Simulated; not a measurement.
# Tl3O: which structure is lowest, part 2 of 3

Aim: relax 2 candidate structures of Tl3O by the same steps and rank them by energy.

DFT PBE, scalar-relativistic, plane waves, PAW.

**5. Rattled and relaxed without symmetry (candidate A)**

Atoms are moved at random (σ = 0.15 Å a coordinate) and the cell is strained at random by about 1.5 %.

The input, input.yaml:

```yaml
crystal:
  lattice:
    - [5.8000472865, 0.0430858045, 0.0477868134]
    - [0.0430858045, 6.0265639235, 0.0950388547]
    - [0.0477868134, 0.0950388547, 5.8730466351]
  atoms:
    - { symbol: Tl, position: [1.0130434104, 0.4807200537, 0.2634383292] }
    - { symbol: Tl, position: [0.990900856, 0.5259589845, 0.7163285223] }
    - { symbol: Tl, position: [0.2976438755, 0.0021499398, 0.4895031698] }
    - { symbol: Tl, position: [0.7396168142, 0.9705389445, 0.5271430337] }
    - { symbol: Tl, position: [0.4900182702, 0.7218346637, 0.9725343844] }
    - { symbol: Tl, position: [0.5124482683, 0.2595715912, -0.0106224997] }
    - { symbol: O, position: [0.9687601319, 1.0324393392, -0.0170741269] }
    - { symbol: O, position: [0.4875683735, 0.5067864835, 0.5587491872] }
basis:
  ecutwfc: 420
kpoints:
  mp_grid: { grid: [4, 4, 4] }
hamiltonian:
  xc: pbe
scf:
  occupations: { method: gaussian, width: 0.1 }
output:
  forces: true
  stress: true
  eigenvalues: true
relax:
  adjacent_minimum: "off"
  f_tol: 0.015
  max_steps: 120
  cell: { stress_tol: 0.15 }
```

On the command line:

```sh
> dft run input.yaml --threads 1 --pin off --max-ram 2560MiB --backend cpu --events-out ev --progress --plain --runs-dir out
```

The log of the run:

```text
Warning: RAYON_NUM_THREADS=1 ignored (pool sized by the plan → 1); use --threads N
Engine: dft, aarch64-unknown-linux-gnu
Pseudopotentials: kind: paw
Pseudopotential: Tl, paw, valence charge 13, recommended cutoff 420 eV (normal), Tl.paw
Pseudopotential: O, paw, valence charge 6, recommended cutoff 420 eV (normal), O.paw
Functional definition: PBE
  parameter kappa = 0.804
  parameter beta = 0.06672455060314922
  exchange = pbe_x(kappa = kappa, mu = beta*pi^2/3)
  correlation = pbe_c(beta = beta)
Crystal: 8 atoms, lattice volume = 205.212 Å³
Basis set: ecut = 420 eV, 3999 PW (Γ), exchange–correlation on 80×90×80 points (8 copies of the dense FFT grid, shifted against one another)
Bands: 54, of which v1, the nominal top of the filled ones, is band 45 counted from 1 (44 counted from 0)
Symmetry: 1 space group operations
Space group: P1 (ITA 1), of the structure as read, at distance tolerance 5.9e-5 Å
k-points: 36 of 64 (time reversal used)
Non-local potential: Tl, projectors of the file, l = 0: 2, l = 1: 2, l = 2: 2, l = 3: 1
Non-local potential: O, projectors of the file, l = 0: 2, l = 1: 2, l = 2: 1
PAW form: soft (Blöchl's): semilocal exchange-correlation on the pseudo side does not see the compensation charge
PAW one-centre angular grid: Tl, 590 points (default); XC on 64 Gauss nodes
PAW one-centre angular grid: O, 110 points (default); XC on 64 Gauss nodes
Initial density: superposition of atomic densities (neutral atoms: chi_scale 0, normalization atom), corrected by the library's trained network
Initial wavefunctions: pseudopotential atomic-orbital guess
Functional: x = pbe(κ = 0.804, μ = 0.2195149727645171), c = pbe(β = 0.06672455060314922)
SCF iter   1: F=—  HF=-69793.163905 eV  |F-HF|=—  |Δ(HF+E_count)|=         —  Δρ=7.74e-3  dr2=2.19e-1  ethr=1.77e-3  ⟨swp⟩=5.9  Hψ=6935  notcnv=0
preconditioner: auto → Kerker (q_TF=auto, 2.378 Å⁻¹)  [metal: Δε(μ)=0.037 eV  Ē_g=11.880 eV  σ=0.100 eV  W_gap=0.21  n_scr=42 (ndim 8)  ℏωp=24.6 eV  f_vac=0.000  D(μ)=4.40/eV (n_scr^D=26)]
SCF iter   2: F=—  HF=-69793.150445 eV  |F-HF|=—  |Δ(HF+E_count)|=   1.35e-2  Δρ=3.62e-3  dr2=6.22e-2  ethr=2.44e-4  ⟨swp⟩=1.0  Hψ=2268  notcnv=0
SCF iter   3: F=—  HF=-69793.142195 eV  |F-HF|=—  |Δ(HF+E_count)|=   8.25e-3  Δρ=6.85e-4  dr2=3.16e-3  ethr=6.91e-5  ⟨swp⟩=1.7  Hψ=1929  notcnv=0
SCF iter   4: F=—  HF=-69793.141577 eV  |F-HF|=—  |Δ(HF+E_count)|=   6.18e-4  Δρ=2.19e-4  dr2=1.64e-4  ethr=3.51e-6  ⟨swp⟩=2.6  Hψ=3203  notcnv=0
SCF iter   5: F=—  HF=-69793.141583 eV  |F-HF|=—  |Δ(HF+E_count)|=   6.68e-6  Δρ=7.23e-5  dr2=2.70e-5  ethr=1.82e-7  ⟨swp⟩=2.8  Hψ=3466  notcnv=0
SCF iter   6: F=—  HF=-69793.141506 eV  |F-HF|=—  |Δ(HF+E_count)|=   7.74e-5  Δρ=2.50e-5  dr2=3.90e-6  ethr=3.00e-8  ⟨swp⟩=2.0  Hψ=3475  notcnv=0
SCF iter   7: F=—  HF=-69793.141506 eV  |F-HF|=—  |Δ(HF+E_count)|=   1.26e-7  Δρ=1.04e-5  dr2=4.55e-7  ethr=4.34e-9  ⟨swp⟩=2.5  Hψ=2956  notcnv=0
SCF iter   8: F=-69793.141506 eV  HF=-69793.141506 eV  |F-HF|=1.10e-8  |Δ(HF+E_count)|=   6.39e-9  Δρ=3.65e-6  dr2=4.86e-8  ethr=1.11e-10  ⟨swp⟩=8.5  Hψ=7991  notcnv=0
SCF 1 converged in 8 iterations: F = -69793.141506 eV  dr2 = 4.86e-8
relax step   1: F+E_penalty+E_count = -69793.14150588 eV  Δ(F+E_penalty+E_count) = +0.000e0 eV  max|allowed force component| = 3.345e0 eV/Å  Δτ_max = 0.0000 Å  P = +1.440 GPa  Ω = 205.212 Å³  (8 SCF iters, dr2 threshold 1.00e-7 eV, accepted)
Crystal: 8 atoms, lattice volume = 203.305 Å³
Basis set: ecut = 420 eV, 3951 PW (Γ), exchange–correlation on 80×90×80 points (8 copies of the dense FFT grid, shifted against one another)
Initial density: handed on by an earlier stage of this run
Initial wavefunctions: those handed on with the density
iter 1 solved again at ethr=2.09e-4 eV; its pass at ethr=3.10e-3 eV (dr2=1.88e-1 eV) is discarded
SCF iter   1: F=—  HF=-69794.333620 eV  |F-HF|=—  |Δ(HF+E_count)|=         —  Δρ=1.02e-2  dr2=1.89e-1  ethr=2.09e-4  ⟨swp⟩=1.1  Hψ=10124  notcnv=0
preconditioner: auto → Kerker (q_TF=auto, 2.382 Å⁻¹)  [metal: Δε(μ)=0.020 eV  Ē_g=11.892 eV  σ=0.100 eV  W_gap=0.11  n_scr=42 (ndim 8)  ℏωp=24.7 eV  f_vac=0.000  D(μ)=3.26/eV (n_scr^D=18)]
SCF iter   2: F=—  HF=-69794.295271 eV  |F-HF|=—  |Δ(HF+E_count)|=   3.83e-2  Δρ=4.79e-3  dr2=4.98e-2  ethr=2.09e-4  ⟨swp⟩=1.3  Hψ=1999  notcnv=0
SCF iter   3: F=—  HF=-69794.284169 eV  |F-HF|=—  |Δ(HF+E_count)|=   1.11e-2  Δρ=7.45e-4  dr2=1.90e-3  ethr=5.53e-5  ⟨swp⟩=2.1  Hψ=3487  notcnv=0
SCF iter   4: F=—  HF=-69794.284062 eV  |F-HF|=—  |Δ(HF+E_count)|=   1.07e-4  Δρ=1.92e-4  dr2=2.06e-4  ethr=2.11e-6  ⟨swp⟩=2.0  Hψ=2370  notcnv=0
SCF iter   5: F=—  HF=-69794.283930 eV  |F-HF|=—  |Δ(HF+E_count)|=   1.33e-4  Δρ=6.78e-5  dr2=2.85e-5  ethr=2.28e-7  ⟨swp⟩=2.4  Hψ=2830  notcnv=0
SCF iter   6: F=—  HF=-69794.283926 eV  |F-HF|=—  |Δ(HF+E_count)|=   3.22e-6  Δρ=2.34e-5  dr2=2.72e-6  ethr=3.16e-8  ⟨swp⟩=2.9  Hψ=3566  notcnv=0
SCF iter   7: F=-69794.283926 eV  HF=-69794.283926 eV  |F-HF|=2.40e-7  |Δ(HF+E_count)|=   1.88e-7  Δρ=8.80e-6  dr2=4.93e-7  ethr=8.89e-10  ⟨swp⟩=5.3  Hψ=7011  notcnv=0
SCF 2 converged in 7 iterations: F = -69794.283926 eV  dr2 = 4.93e-7
relax step   2: F+E_penalty+E_count = -69794.28392592 eV  Δ(F+E_penalty+E_count) = -1.142e0 eV  max|allowed force component| = 7.895e-1 eV/Å  Δτ_max = 0.1933 Å  P = +0.069 GPa  Ω = 203.305 Å³  energy of the carried Pulay correction = +1.889e-3 eV  (7 SCF iters, dr2 threshold 8.00e-7 eV, accepted)
Crystal: 8 atoms, lattice volume = 203.163 Å³
Basis set: ecut = 420 eV, 3941 PW (Γ), exchange–correlation on 80×90×80 points (8 copies of the dense FFT grid, shifted against one another)
iter 1 solved again at ethr=4.59e-4 eV; its pass at ethr=3.10e-3 eV (dr2=4.13e-1 eV) is discarded
SCF iter   1: F=—  HF=-69794.805200 eV  |F-HF|=—  |Δ(HF+E_count)|=         —  Δρ=1.62e-2  dr2=3.84e-1  ethr=4.59e-4  ⟨swp⟩=1.1  Hψ=8862  notcnv=0
preconditioner: auto → Kerker (q_TF=auto, 2.382 Å⁻¹)  [metal: Δε(μ)=0.011 eV  Ē_g=11.936 eV  σ=0.100 eV  W_gap=0.06  n_scr=42 (ndim 8)  ℏωp=24.7 eV  f_vac=0.000  D(μ)=3.10/eV (n_scr^D=18)]
SCF iter   2: F=—  HF=-69794.715008 eV  |F-HF|=—  |Δ(HF+E_count)|=   9.02e-2  Δρ=7.33e-3  dr2=9.72e-2  ethr=4.27e-4  ⟨swp⟩=2.0  Hψ=2880  notcnv=0
SCF iter   3: F=—  HF=-69794.688387 eV  |F-HF|=—  |Δ(HF+E_count)|=   2.66e-2  Δρ=1.06e-3  dr2=4.09e-3  ethr=1.08e-4  ⟨swp⟩=2.0  Hψ=3643  notcnv=0
SCF iter   4: F=—  HF=-69794.687832 eV  |F-HF|=—  |Δ(HF+E_count)|=   5.55e-4  Δρ=2.63e-4  dr2=4.26e-4  ethr=4.55e-6  ⟨swp⟩=2.0  Hψ=2326  notcnv=0
SCF iter   5: F=—  HF=-69794.687679 eV  |F-HF|=—  |Δ(HF+E_count)|=   1.53e-4  Δρ=1.02e-4  dr2=3.70e-5  ethr=4.74e-7  ⟨swp⟩=2.0  Hψ=2337  notcnv=0
SCF iter   6: F=—  HF=-69794.687683 eV  |F-HF|=—  |Δ(HF+E_count)|=   4.23e-6  Δρ=2.94e-5  dr2=3.56e-6  ethr=4.12e-8  ⟨swp⟩=2.1  Hψ=3550  notcnv=0
SCF iter   7: F=-69794.687685 eV  HF=-69794.687685 eV  |F-HF|=3.02e-8  |Δ(HF+E_count)|=   1.68e-6  Δρ=1.03e-5  dr2=4.55e-7  ethr=8.89e-10  ⟨swp⟩=6.0  Hψ=8063  notcnv=0
SCF 3 converged in 7 iterations: F = -69794.687685 eV  dr2 = 4.55e-7
relax step   3: F+E_penalty+E_count = -69794.68768457 eV  Δ(F+E_penalty+E_count) = -4.038e-1 eV  max|allowed force component| = 7.393e-1 eV/Å  Δτ_max = 0.1961 Å  P = +0.727 GPa  Ω = 203.163 Å³  energy of the carried Pulay correction = +2.030e-3 eV  (7 SCF iters, dr2 threshold 8.00e-7 eV, accepted)
[... from here on, the SCF cycles and remarks between the steps are left out ...]
relax step   4: F+E_penalty+E_count = -69795.05952878 eV  Δ(F+E_penalty+E_count) = -3.718e-1 eV  max|allowed force component| = 5.827e-1 eV/Å  Δτ_max = 0.1950 Å  P = +1.567 GPa  Ω = 204.738 Å³  energy of the carried Pulay correction = +4.677e-4 eV  (7 SCF iters, dr2 threshold 8.00e-7 eV, accepted)
relax step   5: F+E_penalty+E_count = -69795.37324774 eV  Δ(F+E_penalty+E_count) = -3.137e-1 eV  max|allowed force component| = 5.243e-1 eV/Å  Δτ_max = 0.1952 Å  P = +1.473 GPa  Ω = 209.629 Å³  energy of the carried Pulay correction = -4.308e-3 eV  (7 SCF iters, dr2 threshold 8.00e-7 eV, accepted)
relax step   6: F+E_penalty+E_count = -69795.66587048 eV  Δ(F+E_penalty+E_count) = -2.926e-1 eV  max|allowed force component| = 3.864e-1 eV/Å  Δτ_max = 0.2000 Å  P = +1.458 GPa  Ω = 214.034 Å³  energy of the carried Pulay correction = -8.515e-3 eV  (7 SCF iters, dr2 threshold 8.00e-7 eV, accepted)
relax step   7: F+E_penalty+E_count = -69795.91542787 eV  Δ(F+E_penalty+E_count) = -2.496e-1 eV  max|allowed force component| = 2.510e-1 eV/Å  Δτ_max = 0.1996 Å  P = +1.064 GPa  Ω = 219.875 Å³  energy of the carried Pulay correction = -1.396e-2 eV  (7 SCF iters, dr2 threshold 8.00e-7 eV, accepted)
relax step   8: F+E_penalty+E_count = -69796.07771979 eV  Δ(F+E_penalty+E_count) = -1.623e-1 eV  max|allowed force component| = 2.191e-1 eV/Å  Δτ_max = 0.1966 Å  P = +0.967 GPa  Ω = 224.973 Å³  energy of the carried Pulay correction = -1.859e-2 eV  (7 SCF iters, dr2 threshold 8.00e-7 eV, accepted)
relax step   9: F+E_penalty+E_count = -69796.30688266 eV  Δ(F+E_penalty+E_count) = -2.292e-1 eV  max|allowed force component| = 3.773e-1 eV/Å  Δτ_max = 0.2000 Å  P = +0.419 GPa  Ω = 233.636 Å³  energy of the carried Pulay correction = -2.621e-2 eV  (7 SCF iters, dr2 threshold 8.00e-7 eV, accepted)
relax step  10: F+E_penalty+E_count = -69796.47734398 eV  Δ(F+E_penalty+E_count) = -1.705e-1 eV  max|allowed force component| = 4.263e-1 eV/Å  Δτ_max = 0.1954 Å  P = +0.200 GPa  Ω = 238.904 Å³  energy of the carried Pulay correction = -3.071e-2 eV  (7 SCF iters, dr2 threshold 8.00e-7 eV, accepted)
relax step  11: F+E_penalty+E_count = -69796.60338132 eV  Δ(F+E_penalty+E_count) = -1.260e-1 eV  max|allowed force component| = 3.738e-1 eV/Å  Δτ_max = 0.1948 Å  P = +0.807 GPa  Ω = 243.223 Å³  energy of the carried Pulay correction = -3.431e-2 eV  (7 SCF iters, dr2 threshold 8.00e-7 eV, accepted)
relax step  12: F+E_penalty+E_count = -69796.70078459 eV  Δ(F+E_penalty+E_count) = -9.740e-2 eV  max|allowed force component| = 2.444e-1 eV/Å  Δτ_max = 0.2000 Å  P = +0.219 GPa  Ω = 250.524 Å³  energy of the carried Pulay correction = -4.025e-2 eV  (7 SCF iters, dr2 threshold 8.00e-7 eV, accepted)
relax step  13: F+E_penalty+E_count = -69796.77095295 eV  Δ(F+E_penalty+E_count) = -7.017e-2 eV  max|allowed force component| = 2.476e-1 eV/Å  Δτ_max = 0.1960 Å  P = +0.053 GPa  Ω = 257.412 Å³  energy of the carried Pulay correction = -4.569e-2 eV  (7 SCF iters, dr2 threshold 8.00e-7 eV, accepted)
relax step  14: F+E_penalty+E_count = -69796.85611462 eV  Δ(F+E_penalty+E_count) = -8.516e-2 eV  max|allowed force component| = 1.043e-1 eV/Å  Δτ_max = 0.2000 Å  P = +0.030 GPa  Ω = 260.907 Å³  energy of the carried Pulay correction = -4.838e-2 eV  (7 SCF iters, dr2 threshold 8.00e-7 eV, accepted)
relax step  15: F+E_penalty+E_count = -69796.91303780 eV  Δ(F+E_penalty+E_count) = -5.692e-2 eV  max|allowed force component| = 2.255e-1 eV/Å  Δτ_max = 0.1945 Å  P = -0.252 GPa  Ω = 263.808 Å³  energy of the carried Pulay correction = -5.059e-2 eV  (7 SCF iters, dr2 threshold 8.00e-7 eV, accepted)
relax step  16: F+E_penalty+E_count = -69796.95241428 eV  Δ(F+E_penalty+E_count) = -3.938e-2 eV  max|allowed force component| = 3.506e-1 eV/Å  Δτ_max = 0.1948 Å  P = -0.554 GPa  Ω = 265.302 Å³  energy of the carried Pulay correction = -5.172e-2 eV  (8 SCF iters, dr2 threshold 8.00e-7 eV, accepted)
Crystal: 8 atoms, lattice volume = 255.810 Å³
Basis set: ecut = 420 eV, 5035 PW (Γ), exchange–correlation on 80×90×80 points (8 copies of the dense FFT grid, shifted against one another)
iter 1 solved again at ethr=4.74e-4 eV; its pass at ethr=3.10e-3 eV (dr2=4.27e-1 eV) is discarded
SCF iter   1: F=—  HF=-69797.138320 eV  |F-HF|=—  |Δ(HF+E_count)|=         —  Δρ=1.21e-2  dr2=4.28e-1  ethr=4.74e-4  ⟨swp⟩=1.0  Hψ=9782  notcnv=0
preconditioner: auto → LDOS  [metal: Δε(μ)=0.026 eV  Ē_g=11.830 eV  σ=0.100 eV  W_gap=0.14  n_scr=50 (ndim 8)  ℏωp=22.0 eV  f_vac=0.153  D(μ)=1.76/eV (n_scr^D=6)  β→1.0]
SCF iter   2: F=—  HF=-69797.200946 eV  |F-HF|=—  |Δ(HF+E_count)|=   6.26e-2  Δρ=1.32e-2  dr2=7.36e-1  ethr=4.74e-4  ⟨swp⟩=2.9  Hψ=4005  notcnv=0
SCF iter   3: F=—  HF=-69797.042126 eV  |F-HF|=—  |Δ(HF+E_count)|=   1.59e-1  Δρ=1.44e-3  dr2=5.94e-3  ethr=4.74e-4  ⟨swp⟩=2.0  Hψ=3889  notcnv=0  defer=114
SCF iter   4: F=—  HF=-69797.041537 eV  |F-HF|=—  |Δ(HF+E_count)|=   5.88e-4  Δρ=4.03e-4  dr2=5.12e-4  ethr=6.60e-6  ⟨swp⟩=2.0  Hψ=3453  notcnv=0  defer=114
SCF iter   5: F=—  HF=-69797.041379 eV  |F-HF|=—  |Δ(HF+E_count)|=   1.58e-4  Δρ=1.52e-4  dr2=8.66e-5  ethr=5.68e-7  ⟨swp⟩=2.0  Hψ=3454  notcnv=0  defer=114
SCF iter   6: F=—  HF=-69797.041381 eV  |F-HF|=—  |Δ(HF+E_count)|=   1.75e-6  Δρ=3.70e-5  dr2=5.40e-6  ethr=9.62e-8  ⟨swp⟩=2.7  Hψ=3526  notcnv=0  defer=114
SCF iter   7: F=—  HF=-69797.041385 eV  |F-HF|=—  |Δ(HF+E_count)|=   4.20e-6  Δρ=2.40e-5  dr2=2.38e-6  ethr=8.89e-10  ⟨swp⟩=10.3  Hψ=8990  notcnv=0
SCF iter   8: F=-69797.041385 eV  HF=-69797.041385 eV  |F-HF|=4.02e-8  |Δ(HF+E_count)|=   9.86e-8  Δρ=4.22e-6  dr2=4.90e-8  ethr=8.89e-10  ⟨swp⟩=2.9  Hψ=7595  notcnv=0
SCF 17 converged in 8 iterations: F = -69797.041385 eV  dr2 = 4.90e-8
relax step  17: F+E_penalty+E_count = -69797.04138538 eV  Δ(F+E_penalty+E_count) = -8.897e-2 eV  max|allowed force component| = 1.659e-1 eV/Å  Δτ_max = 0.2000 Å  P = +0.403 GPa  Ω = 255.810 Å³  energy of the carried Pulay correction = -4.444e-2 eV  (8 SCF iters, dr2 threshold 8.00e-7 eV, accepted)
Step cancelled. What follows is not a result of the run: it is the report of the last solve that finished, which converged after 8 SCF iterations.
Free energy (F): -69797.041385 eV
Harris-Foulkes:  -69797.041385 eV  (|F-HF|=4.02e-8)
Internal energy: -69797.032404 eV  (E = F + TS)
E sigma→0 (E₀):  -69797.036895 eV
Entropy (-TS):   -0.008982 eV (-1.123 meV/atom)
Fermi energy:    6.668307 eV
--- Per-component energies (eV) ---
  E_band       = -271.300566
  E_kinetic    = 2348.504225
  E_local      = -8519.541903  (includes V_loc(G=0)·N_el)
  E_nonlocal   = 1999.835368
  E_hartree    = 3321.352621
  E_xc         = -1530.455950
  E_vxc        = -1038.330832  (∫ρ·V_xc dr)
  E_paw        = -61298.565972  (= ΣΔE_a)
  E_vpaw       = -1704.475724  (= ΣTr[D̂ρ^β])
  E_aug_tail   = 0.006696  (compensation charges beyond the density's cutoff)
  E_ewald      = -6118.167490
  E_smearing   = -0.008982  (= −TS)
  E_closure    = -0.000000  (closes the sum)
  Σ components = -69797.041385   (vs F -69797.041385, Δ=0.00e0)
--- Forces (eV/Å), atoms counted from 1 ---
  atom   1  Tl     0.06094500     0.05742701     0.16587240
  atom   2  Tl     0.02292504     0.02988819    -0.05529840
  atom   3  Tl    -0.01531023     0.03061105    -0.01242579
  atom   4  Tl    -0.01102864    -0.05452392    -0.04284645
  atom   5  Tl     0.00638521     0.00987694     0.02339133
  atom   6  Tl    -0.02185771    -0.08683820     0.05357227
  atom   7  O     -0.06259740    -0.01218631    -0.01665390
  atom   8  O      0.02053780     0.02581717    -0.11558357
  max |Σ_I F_I| component: 7.19e-5 eV/Å
--- Stress (GPa, compression-positive) ---
        0.580035      -0.104884      -0.143977
       -0.104885       0.027430       0.034395
       -0.143977       0.034396       0.226473
  P = ⅓ Tr σ = 0.2780 GPa (2.780 kbar)
--- Band table (eV; the first three rows and the last of 36) ---
  k-point 0: bands = ["-11.4159", "-11.1683", "-5.4117", "-5.1634", "-5.1506", "-5.1323", "-5.1158", "-5.0519", "-5.0295", "-5.0078", "-4.9983", "-4.9734", "-4.9657", "-4.9444", "-4.9223", "-4.9221", "-4.8604", "-4.8537", "-4.8334", "-4.8218", "-4.8070", "-4.7905", "-4.7586", "-4.7500", "-4.7196", "-4.6982", "-4.6720", "-4.6352", "-4.6287", "-4.6176", "-4.5744", "-4.3222", "-1.1472", "-0.2184", "-0.1047", "0.7067", "1.9752", "2.4415", "3.3971", "3.6056", "3.8569", "4.2244", "4.5179", "4.5783", "5.7910", "6.4676", "7.1038", "7.6292", "8.1248", "8.2126", "9.4737", "9.6210", "10.2266", "10.4645"]
  k-point 1: bands = ["-11.4145", "-11.1685", "-5.4110", "-5.1822", "-5.1691", "-5.1314", "-5.1154", "-5.0719", "-5.0431", "-5.0195", "-5.0027", "-4.9889", "-4.9460", "-4.9300", "-4.9217", "-4.9044", "-4.8701", "-4.8478", "-4.8287", "-4.8117", "-4.7973", "-4.7799", "-4.7640", "-4.7314", "-4.7113", "-4.6876", "-4.6657", "-4.6377", "-4.6209", "-4.6009", "-4.5644", "-4.3409", "-1.2170", "-0.2791", "0.0197", "0.7941", "1.9067", "1.9937", "3.3177", "3.6788", "3.9824", "4.1942", "4.5317", "4.9055", "5.6702", "6.3324", "7.2934", "7.8730", "8.2139", "8.4840", "9.3132", "9.5666", "10.0700", "10.3875"]
  k-point 2: bands = ["-11.4132", "-11.1686", "-5.4102", "-5.2060", "-5.1720", "-5.1384", "-5.0981", "-5.0966", "-5.0695", "-5.0235", "-5.0022", "-4.9929", "-4.9528", "-4.9331", "-4.9221", "-4.8860", "-4.8592", "-4.8401", "-4.8211", "-4.8053", "-4.7989", "-4.7659", "-4.7451", "-4.7279", "-4.7137", "-4.6767", "-4.6482", "-4.6279", "-4.6154", "-4.6011", "-4.5494", "-4.3629", "-1.3014", "-0.2752", "0.1662", "0.8539", "1.5302", "1.8911", "3.2882", "3.6286", "4.0931", "4.2555", "4.5416", "5.1745", "5.6323", "6.2529", "7.1973", "7.8579", "8.4556", "8.9253", "9.2131", "9.6307", "10.0036", "10.3474"]
  k-point 35: bands = ["-11.3177", "-11.2659", "-5.2363", "-5.2271", "-5.1403", "-5.1267", "-5.1135", "-5.1096", "-5.0429", "-5.0403", "-5.0103", "-5.0037", "-4.9465", "-4.9355", "-4.9206", "-4.9120", "-4.8642", "-4.8508", "-4.8280", "-4.8180", "-4.7687", "-4.7518", "-4.7397", "-4.7226", "-4.7151", "-4.7115", "-4.6375", "-4.6262", "-4.6033", "-4.5733", "-4.5259", "-4.4778", "-0.5217", "-0.5011", "0.1297", "0.1687", "1.1649", "1.2103", "3.2909", "3.3164", "4.2384", "4.2552", "4.3689", "4.4242", "6.6645", "6.6735", "8.7698", "8.8219", "9.3724", "9.4430", "9.8397", "9.9081", "10.8038", "10.8705"]
End of that report.
Error: SIGTERM received: cancelled by the caller after 17 completed ionic steps
```

It took 13 min on 1 thread of Arm Neoverse V1, shared host.

Time ran out before the run ended; nothing from it is used below.

**6. Candidate B: TiAl3 (D0_22) type (I4/mmm, No. 139)**

It takes space group I4/mmm (No. 139, tetragonal). The conventional cell has a = 4.401 Å, b = 4.401 Å, c = 9.831 Å, α = 90.00°, β = 90.00°, γ = 90.00°. Tl (site symmetry 4/mmm) has 4 O at 3.11 Å and 8 Tl at 3.30 Å as nearest neighbours. Tl (site symmetry -4m2) is surrounded by 8 Tl at 3.11 to 3.30 Å and 4 O at 3.30 Å. Around O (site symmetry 4/mmm) lie 12 Tl at 3.11 to 3.30 Å.

```
Tl O
1.0
    -2.20058    2.20058    4.91559
     2.20058   -2.20058    4.91559
     2.20058    2.20058   -4.91559
Tl O
3 1
Cartesian
  0.0000 0.0000 4.9156
  2.2006 0.0000 2.4578
  0.0000 2.2006 2.4578
  0.0000 0.0000 0.0000
```

**7. A first look at the start (candidate B)**

The input, input.yaml:

```yaml
crystal:
  lattice:
    - [-2.2005847535, 2.2005847535, 4.915591917]
    - [2.2005847535, -2.2005847535, 4.915591917]
    - [2.2005847535, 2.2005847535, -4.915591917]
  atoms:
    - { symbol: Tl, position: [0.5, 0.5, 0.0] }
    - { symbol: Tl, position: [0.25, 0.75, 0.5] }
    - { symbol: Tl, position: [0.75, 0.25, 0.5] }
    - { symbol: O, position: [0.0, 0.0, 0.0] }
basis:
  ecutwfc: 420
kpoints:
  mp_grid: { grid: [6, 6, 6] }
hamiltonian:
  xc: pbe
scf:
  occupations: { method: gaussian, width: 0.1 }
  lower_state_search: "off"
output:
  forces: true
  stress: true
  eigenvalues: true
```

On the command line:

```sh
> dft run input.yaml --threads 1 --pin off --max-ram 2560MiB --backend cpu --events-out ev --progress --plain --runs-dir out
```

The log of the run, cut to the lines that bear on the results:

```text
Warning: RAYON_NUM_THREADS=1 ignored (pool sized by the plan → 1); use --threads N
[...]
Pseudopotentials: kind: paw
Pseudopotential: Tl, paw, valence charge 13, recommended cutoff 420 eV (normal), Tl.paw
Pseudopotential: O, paw, valence charge 6, recommended cutoff 420 eV (normal), O.paw
Functional definition: PBE
[...]
Crystal: 4 atoms, lattice volume = 95.216 Å³
[...]
  atom   1  Tl     0.00000000     0.00000000    -0.00000000
  atom   2  Tl    -0.00000000    -0.00000000     0.00000000
  atom   3  Tl     0.00000000     0.00000000     0.00000000
  atom   4  O      0.00000000     0.00000000     0.00000000
[...]
--- Stress (GPa, compression-positive) ---
        1.210595       0.000000      -0.000000
        0.000000       1.210595      -0.000000
        0.000000       0.000000       0.338155
  P = ⅓ Tr σ = 0.9198 GPa (9.198 kbar)
--- Band table (eV; the first three rows and the last of 30) ---
[... band rows left out ...]
[...]
```

Wall time 5 s (1 thread of Arm Neoverse V1, shared host); peak memory 0.37 GiB.

Read-out: pressure 0.9 GPa, largest force 0.00 eV/Å, gap on this mesh none (metal). By this gap the next run takes a mesh of 14×14×14.

(Part 2 of 3 ends here.)
